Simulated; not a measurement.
# C2H7AlO2: ladder of methods at one geometry in Python

How do the methods compare on C2H7AlO2, in result and in cost? Wanted for C2H7AlO2: a ladder of methods at one geometry. SMILES: C[CH](O)[AlH][OH].

Program: an electronic-structure code through its Python package. The levels of theory stand in the script. These are calculated values, not measurements.

**1. The system**

Bond lengths: C1–C2 1.471 Å, C2–O3 1.379 Å, C2–Al4 1.994 Å, Al4–O5 1.842 Å, C1–H6 1.098 Å, C1–H7 1.160 Å, C1–H8 1.090 Å, C2–H9 1.117 Å, O3–H10 1.012 Å, Al4–H11 1.606 Å, O5–H12 0.980 Å. Angles (14 of 17 angles, heavy atoms first): C1–C2–O3 108.7°, C1–C2–Al4 113.7°, O3–C2–Al4 107.3°, C2–Al4–O5 121.0°, C1–C2–H9 105.9°, O3–C2–H9 110.1°, Al4–C2–H9 111.1°, C2–C1–H6 114.8°, C2–C1–H7 110.2°, C2–C1–H8 112.1°, C2–O3–H10 107.5°, C2–Al4–H11 119.2°, O5–Al4–H11 119.1°, Al4–O5–H12 105.9°.

No structure file is read: the coordinates are typed or built in the script.

**2. The script**

The input, methods_c2h7alo2.py:

```python
"""One geometry of C2H7AlO2, method by method."""

from dataclasses import dataclass
from pathlib import Path

import dft as az
from ase import Atoms
import numpy as np


@dataclass(frozen=True)
class Settings:
    basis: str = "def2-SVP"


settings = Settings()


def main() -> None:
    atoms = Atoms(["C", "C", "O", "Al", "O", "H", "H", "H", "H", "H", "H", "H"], positions=[
        [-0.6133, 0.3887, 1.2591],
        [0.4564, -0.3265, 0.5456],
        [1.6155, 0.4152, 0.6287],
        [0.0754, -0.6143, -1.3901],
        [-0.2954, 0.8032, -2.506],
        [-0.4016, 0.5986, 2.3154],
        [-0.7871, 1.4308, 0.7802],
        [-1.5704, -0.1275, 1.188],
        [0.5846, -1.299, 1.08],
        [2.3913, -0.2108, 0.4534],
        [-0.1303, -2.111, -1.9354],
        [-1.2482, 0.9975, -2.385],
    ])
    mol = az.Crystal.molecule_from_ase(atoms)

    setup = mol.calculation().basis(gaussian=settings.basis)

    print("functional    E (Ha)        dipole (D)   HOMO (eV)  LUMO (eV)")
    for name in ["hse06", "lc_wpbe", "lda", "revpbe", "cam_b3lyp"]:
        r = setup.functional(name).forces().orbitals().run(runs_dir="runs").report
        lines = Path(r["orbitals_path"]).read_text().splitlines()
        field_of = lambda key: [line.split("=")[1].strip() for line in lines if line.startswith(key)]
        orbitals = [(27.211386 * float(e), s, float(n)) for e, s, n in zip(field_of("Ene="), field_of("Spin="), field_of("Occup="))]
        homo = max(e for e, _, n in orbitals if n > 0.5)
        lumo = min(e for e, _, n in orbitals if n < 0.5)
        dipole = 4.803205 * np.linalg.norm(r["charge_distribution"]["dipole_moment_e_ang"])
        print(f"{name:10s} {r['free_energy_ev'] / 27.211386246:14.6f} {dipole:9.3f} {homo:11.3f} {lumo:10.3f}")


if __name__ == "__main__":
    main()
```

**3. The input behind the calls**

The package turns the script's settings into the engine's input (first run):

```yaml
crystal:
  periodic: [false, false, false]
  atoms:
    - { symbol: C, position_ang: [-0.6133, 0.3887, 1.2591] }
    - { symbol: C, position_ang: [0.4564, -0.3265, 0.5456] }
    - { symbol: O, position_ang: [1.6155, 0.4152, 0.6287] }
    - { symbol: Al, position_ang: [0.0754, -0.6143, -1.3901] }
    - { symbol: O, position_ang: [-0.2954, 0.8032, -2.506] }
    - { symbol: H, position_ang: [-0.4016, 0.5986, 2.3154] }
    - { symbol: H, position_ang: [-0.7871, 1.4308, 0.7802] }
    - { symbol: H, position_ang: [-1.5704, -0.1275, 1.188] }
    - { symbol: H, position_ang: [0.5846, -1.299, 1.08] }
    - { symbol: H, position_ang: [2.3913, -0.2108, 0.4534] }
    - { symbol: H, position_ang: [-0.1303, -2.111, -1.9354] }
    - { symbol: H, position_ang: [-1.2482, 0.9975, -2.385] }
basis:
  gaussian:
    orbitals: def2-SVP
hamiltonian:
  xc: hse06
output:
  orbitals: {}
  forces: true
```

**4. Launch**

Run with:

```sh
> python methods_c2h7alo2.py
```

The program printed:

```text
functional    E (Ha)        dipole (D)   HOMO (eV)  LUMO (eV)
hse06         -472.660474     1.994      -5.918     -1.632
lc_wpbe       -472.834339     2.047      -8.983      0.859
lda           -470.154730     1.864      -4.993     -2.267
revpbe        -472.923127     1.773      -4.871     -1.899
cam_b3lyp     -472.954803     2.013      -7.671     -0.323
```

Wall time 27 s (1 thread of Intel Xeon Platinum 8259CL at 2.50GHz (Skylake/Cascade Lake), shared host); peak memory 0.33 GiB.

**5. What changed from run to run**

The engine's inputs for some of the other runs:

Run 3, against run 1:

```diff
@@ -20 +20 @@
-  xc: hse06
+  xc: lda
```

Run 4, against run 1:

```diff
@@ -20 +20 @@
-  xc: hse06
+  xc: revpbe
```

Run 5, against run 1:

```diff
@@ -20 +20 @@
-  xc: hse06
+  xc: cam_b3lyp
```

**6. Run by run**

From the records of these 5 runs:

```csv
run,functional,energy (eV),SCF cycles,CPU time (s)
1,hse06,-12861.7467,18,8.2
2,lc_wpbe,-12866.4778,18,5.3
3,lda,-12793.5620,18,2.5
4,revpbe,-12868.8939,19,4
5,cam_b3lyp,-12869.7558,19,6.5
```

Totals hang on method, basis and potentials, so only like runs compare.

The fields below are those of run 1.

**7. Orbitals and fields**

Orbitals, density, ELF and potential are computed afterwards from the orbital file.

Frontier orbitals at HSE06/def2-SVP, with the share of their density that lies nearest to each atom:

```csv
orbital,energy (eV),lies on
HOMO,-5.92,O3 32 %; C2 26 %; Al4 12 %
LUMO,-1.63,Al4 47 %; H11 17 %; H10 11 %
```

ELF in a plane through or near 4 of the atoms.

Ten even steps from ' ' (0.00) to '@' (1.00):
```
                                                        
                                                        
                                                        
                                                        
                                                        
          --++**++          ::----::..........          
          ==####**..        --++**++==**%%%%**..        
          --++**++..        ==**==::##@@@@@@@@--        
        ..::--======....::..--++--::**@@@@@@@@==        
        ..--==++==      **##**%%@@##**%%@@@@##::        
        ..::----  **##::++@@++--++**::..::::..          
            ....  ####==++@@==--::**::                  
          ..--++--    ..####++++##**::                  
          ::++##%%++::::----::::--::..                  
          ..--**##++::..                                
              ..::..                                    
                                                        
                                                        
                                                        
                                                        
```
The map spans 10.1 Å across and 9.3 Å up, centred on the molecule. Atoms in the plane (x, y in Å): C1 (1.2, 0.8), C2 (0.6, -0.5), Al4 (-1.4, -0.5), H6 (2.3, 0.9).

On the surface of density 0.002 e/bohr³ the electrostatic potential runs from -1.84 V near O5 to 3.43 V near Al4.

**8. Outcome**

| quantity | value |
| --- | --- |
| runs compared | 5 |
| HOMO-LUMO gap of the mean field (HSE06/def2-SVP) | 4.29 eV |

All 5 runs converged (18 to 19 cycles). What to keep in mind:
- The geometry is a force-field or estimated start, not a minimum of this method, and the basis set is short of its limit. A lower total doesn't mark the better method: functionals have no common bound, and MP2 and coupled cluster aren't variational.
- Levels such as HOMO and LUMO are orbital energies: with these approximate functionals they aren't the ionisation energy and electron affinity, and their gap isn't the fundamental gap.
- hse06 follows the composition of plane-wave codes, whose totals differ by tens of mHa, up to about 0.1 Ha, from the form usual in Gaussian-basis programs (wpbeh).
